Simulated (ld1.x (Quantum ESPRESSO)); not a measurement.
# Eu: generating and testing an ultrasoft potential

Do these settings give a usable potential? It is generated, then checked for transferability, scattering, ghosts and hardness.

The numbers are computed with ld1.x (Quantum ESPRESSO) 7.5 (LDA (PW92), scalar-relativistic, spin-unpolarised reference atom).

### 1 Settings

The settings as typed:

```json
{
  "element": "europium (Eu, Z = 63)",
  "type": "ultrasoft",
  "frozen core": "[Kr] 4d10",
  "valence charge": "17",
  "reference configuration": "4f7 5s2 5p6 5d0 6s1.5 6p0 (charge +0.5)",
  "partial waves": "5s (bound): rcut 2.35, rcutus 2.50 bohr; 6s (bound): rcut 2.35, rcutus 2.50 bohr; 5p (bound): rcut 2.60, rcutus 2.95 bohr; 6p (bound, empty): rcut 2.60, rcutus 2.95 bohr; 5d (bound, empty): rcut 2.35, rcutus 2.75 bohr; 5d channel at 4.95 Ry: rcut 2.35, rcutus 2.75 bohr; 4f (bound): rcut 1.00, rcutus 1.30 bohr; 4f channel at 3.5 Ry: rcut 1.00, rcutus 1.30 bohr",
  "local potential": "all-electron potential smoothed inside 1.15 bohr (lloc = -1)",
  "core correction": "Bessel-smoothed model core inside 0.70 bohr",
  "augmentation charge": "built from norm-conserving waves at rcut, not smoothed further"
}
```

An earlier all-electron run gives the scale for the radii.

All-electron outer shells of the reference configuration (LDA (PW92), scalar-relativistic, ld1.x):

```
shell  level (eV)  outermost node (bohr)  outermost maximum (bohr)
   4p     -260.73                   0.30                      0.55
   4d     -137.68                   0.27                      0.57
   5s      -47.81                   0.67                      1.23
   5p      -26.88                   0.72                      1.41
   6s       -6.20                   1.66                      3.43
   4f       -5.90                      –                      0.59
   5d       -4.41                   0.82                      2.13
   6p       -3.27                   2.00                      4.51
```

### 2 Generating the potential

File Eu.in:

```
 &input
   title='Eu', zed=63., rel=1, dft='PW', iswitch=3,
   config='[Xe] 4f7 5d0 6s1.5 6p0',
   nld=4, rlderiv=3.20, eminld=-6.0, emaxld=5.0, deld=0.02
 /
 &inputp
   pseudotype=3, tm=.true., lloc=-1, rcloc=1.15,
   nlcc=.true., new_core_ps=.true., rcore=0.70,
   file_pseudopw='Eu.UPF', file_wfcaegen='ae.wfc', file_wfcncgen='nc.wfc', file_beta='beta', file_chi='chi', file_wfcusgen='us.wfc'
 /
8
5S  1  0   2.00   0.00  2.35  2.50  0.0
6S  2  0   1.50   0.00  2.35  2.50  0.0
5P  2  1   6.00   0.00  2.60  2.95  0.0
6P  3  1   0.00   0.00  2.60  2.95  0.0
5D  3  2   0.00   0.00  2.35  2.75  0.0
5D  3  2   0.00   4.95  2.35  2.75  0.0
4F  4  3   7.00   0.00  1.00  1.30  0.0
4F  4  3   0.00   3.50  1.00  1.30  0.0
 &test
   configts(1)='4f7 5s2 5p6 5d0 6s1.5 6p0'
 /
```

The run is started by

```bash
ld1.x < Eu.in > Eu.out
```

The output, Eu.out (without the banner and most projector matrices):

```text
     Program LD1 v.7.5
     --------------------------- All-electron run ----------------------------

     Eu
     scalar relativistic calculation

     atomic number is 63.00
     dft =PW   lsd =0 sic =0 latt =0  beta=0.20 tr2=1.0E-14
     Exchange-correlation= PW
                           (   1   4   0   0   0   0   0)
     mesh =1261 r(mesh) = 100.16965 a.u. xmin = -7.00 dx = 0.01250
     1 Ry =  13.60569312 eV, c = 137.03599908

     n l     nl                  e(Ry)          e(Ha)          e(eV)
     1 0     1S 1( 2.00)     -3552.0504     -1776.0252    -48328.1075
     2 0     2S 1( 2.00)      -583.5539      -291.7769     -7939.6552
     2 1     2P 1( 6.00)      -520.1740      -260.0870     -7077.3274
     3 0     3S 1( 2.00)      -128.5435       -64.2717     -1748.9228
     3 1     3P 1( 6.00)      -108.8197       -54.4098     -1480.5668
     4 0     4S 1( 2.00)       -25.6556       -12.8278      -349.0622
     4 1     4P 1( 6.00)       -19.1636        -9.5818      -260.7343
     3 2     3D 1(10.00)       -82.3928       -41.1964     -1121.0117
     5 0     5S 1( 2.00)        -3.5141        -1.7571       -47.8118
     5 1     5P 1( 6.00)        -1.9760        -0.9880       -26.8845
     4 2     4D 1(10.00)       -10.1190        -5.0595      -137.6764
     4 3     4F 1( 7.00)        -0.4340        -0.2170        -5.9044
     5 2     5D 1( 0.00)        -0.3244        -0.1622        -4.4135
     6 0     6S 1( 1.50)        -0.4555        -0.2278        -6.1978
     6 1     6P 1( 0.00)        -0.2407        -0.1204        -3.2751

     final scf error:  4.7E-15 reached in  34 iterations

     Etot =  -21673.178696 Ry,  -10836.589348 Ha, -294878.618338 eV

     Ekin =   23215.365396 Ry,   11607.682698 Ha,  315861.137318 eV
     Encl =  -52829.723979 Ry,  -26414.861989 Ha, -718785.012229 eV
     Eh   =    8410.228579 Ry,    4205.114290 Ha,  114426.989142 eV
     Exc  =    -469.048692 Ry,    -234.524346 Ha,   -6381.732569 eV

     normalization and overlap integrals

     s(1S/1S) =  1.000000  <r> =   0.0223  <r2> =    0.0007  r(max) =   0.0142
     s(2S/2S) =  1.000000  <r> =   0.0952  <r2> =    0.0107  r(max) =   0.0806
     s(2P/2P) =  1.000000  <r> =   0.0839  <r2> =    0.0086  r(max) =   0.0652
     s(3S/3S) =  1.000000  <r> =   0.2498  <r2> =    0.0713  r(max) =   0.2304
     s(3P/3P) =  1.000000  <r> =   0.2482  <r2> =    0.0714  r(max) =   0.2247
     s(4S/4S) =  1.000000  <r> =   0.5663  <r2> =    0.3621  r(max) =   0.5256
     s(4P/4P) =  1.000000  <r> =   0.5998  <r2> =    0.4093  r(max) =   0.5526
     s(3D/3D) =  1.000000  <r> =   0.2260  <r2> =    0.0601  r(max) =   0.1839
     s(5S/5S) =  1.000000  <r> =   1.3795  <r2> =    2.1441  r(max) =   1.2298
     s(5P/5P) =  1.000000  <r> =   1.6301  <r2> =    3.0277  r(max) =   1.4111
     s(4D/4D) =  1.000000  <r> =   0.6545  <r2> =    0.4975  r(max) =   0.5737
     s(4F/4F) =  1.000000  <r> =   0.9717  <r2> =    1.3167  r(max) =   0.5882
     s(5D/5D) =  1.000000  <r> =   3.0036  <r2> =   11.0071  r(max) =   2.1316
     s(6S/6S) =  1.000000  <r> =   3.9904  <r2> =   17.9733  r(max) =   3.4276
     s(6P/6P) =  1.000000  <r> =   5.2613  <r2> =   31.3176  r(max) =   4.5126

     ------------------------ End of All-electron run ------------------------

     --------------------- Generating US pseudopotential ---------------------

      Generating local potential from pseudized AE potential:
      Matching radius rcloc =   1.1500

      Local pseudo, rcloc= 1.141 Estimated cut-off energy=    18.99 Ry

      Computing core charge for nlcc:

       r > 0.70 : true rho core
      Core charge pseudized with two Bessel functions
      Integrated core pseudo-charge :  26.29

      Wfc   5S  rcut= 2.356  Using Troullier-Martins method
      Wfc-us  5S rcutus= 2.477  Estimated cut-off energy=     9.23 Ry

      Wfc   6S  rcut= 2.356  Using Troullier-Martins method
      Wfc-us  6S rcutus= 2.477  Estimated cut-off energy=    18.85 Ry

      Wfc   5P  rcut= 2.604  Using Troullier-Martins method
      Wfc-us  5P rcutus= 2.950  Estimated cut-off energy=    10.02 Ry

      Wfc   6P  rcut= 2.604  Using Troullier-Martins method
      Wfc-us  6P rcutus= 2.950  Estimated cut-off energy=    18.86 Ry

      Wfc   5D  rcut= 2.356  Using Troullier-Martins method
      Wfc-us  5D rcutus= 2.737  Estimated cut-off energy=    15.10 Ry

      Wfc   5D  rcut= 2.356  Using Troullier-Martins method
      Wfc-us  5D rcutus= 2.737  Estimated cut-off energy=    17.19 Ry

      Wfc   4F  rcut= 1.007  Using Troullier-Martins method
      Wfc-us  4F rcutus= 1.293  Estimated cut-off energy=    94.45 Ry

      Wfc   4F  rcut= 1.007  Using Troullier-Martins method
      Wfc-us  4F rcutus= 1.293  Estimated cut-off energy=   162.48 Ry

     ------------------- End of pseudopotential generation -------------------

     [... the all-electron block is printed once more ...]


     Computing logarithmic derivative in   3.19995

       Warning: n=3, l=1 expected 1 nodes, found 3
       Setting wfc to zero for this iteration
       (This warning will only be printed once per wavefunction)

       Zero norm: self consistency problem; state:  6 (l=  1, j=0.0)
     Computing logarithmic derivative in   3.19995
     Computing the partial wave expansion
     R is outside the sphere for l=    0 j= 0.00
     R is outside the sphere for l=    0 j= 0.00
     R is outside the sphere for l=    1 j= 0.00
     R is outside the sphere for l=    1 j= 0.00
     R is outside the sphere for l=    2 j= 0.00
     R is outside the sphere for l=    2 j= 0.00
     R is outside the sphere for l=    3 j= 0.00
     R is outside the sphere for l=    3 j= 0.00

     ---------------------- Testing the pseudopotential ----------------------

     Eu
     scalar relativistic calculation

     atomic number is 63.00   valence charge is 17.00
     dft =PW   lsd =0 sic =0 latt =0  beta=0.20 tr2=1.0E-14
     mesh =1261 r(mesh) = 100.16965 xmin = -7.00 dx = 0.01250

     n l     nl             e AE (Ry)        e PS (Ry)    De AE-PS (Ry)
     4 3     4F   1( 7.00)       -0.43396       -0.53864        0.10468  !
     1 0     5S   1( 2.00)       -3.51410       -3.61163        0.09752  !
     2 1     5P   1( 6.00)       -1.97597       -2.06704        0.09107  !
     3 2     5D   1( 0.00)       -0.32439       -0.38721        0.06283  !
     2 0     6S   1( 1.50)       -0.45553       -0.40754       -0.04799  !
     3 1     6P   1( 0.00)       -0.24072       -0.24072        0.00000

     eps = 9.0E-15  iter = 16

     Etot =  -21673.178696 Ry,  -10836.589348 Ha, -294878.618338 eV
     Etotps =  -287.893227 Ry,    -143.946614 Ha,   -3916.986902 eV

     Ekin =      63.007616 Ry,      31.503808 Ha,     857.262286 eV
     Encl =    -506.130351 Ry,    -253.065175 Ha,   -6886.254232 eV
     Ehrt =     173.325125 Ry,      86.662563 Ha,    2358.208462 eV
     Ecxc =    -127.351785 Ry,     -63.675892 Ha,   -1732.709302 eV
     (Ecc =     -94.011471 Ry,     -47.005735 Ha,   -1279.091222 eV)
     Epseu=     109.256167 Ry,      54.628084 Ha,    1486.505884 eV

     ---------------------- End of pseudopotential test ----------------------
```

Run time: 2.4 s. Hardware: 1 thread of Neoverse-V2, shared host. This counts the later configuration tests of the new file too.

All-electron and pseudo partial waves u(r) = r·R(r), from the program's wave files:

| r (bohr) | 6p AE | 6p PS |
| --- | --- | --- |
| 0.148 | 0.0713 | 0.0250 |
| 0.295 | -0.0139 | 0.0953 |
| 0.443 | -0.1226 | 0.2004 |
| 0.590 | -0.0817 | 0.3223 |
| 0.738 | 0.0241 | 0.4433 |
| 0.885 | 0.1224 | 0.5431 |
| 1.033 | 0.1872 | 0.6082 |
| 1.180 | 0.2144 | 0.6287 |
| 1.328 | 0.2107 | 0.6027 |
| 1.475 | 0.1840 | 0.5351 |
| 1.623 | 0.1417 | 0.4351 |
| 1.770 | 0.0904 | 0.3170 |
| 1.918 | 0.0338 | 0.1929 |
| 2.065 | -0.0239 | 0.0760 |
| 2.213 | -0.0812 | -0.0273 |
| 2.360 | -0.1358 | -0.1119 |
| 2.508 | -0.1875 | -0.1798 |
| 2.655 | -0.2349 | -0.2335 |
| 2.802 | -0.2780 | -0.2780 |
| 2.950 | -0.3172 | -0.3172 |
| 3.098 | -0.3518 | -0.3518 |
| 3.245 | -0.3820 | -0.3820 |
| 3.393 | -0.4082 | -0.4082 |
| 3.540 | -0.4303 | -0.4303 |
| 3.688 | -0.4488 | -0.4488 |
| 3.835 | -0.4636 | -0.4636 |

(Part 1 of 2 ends here.)
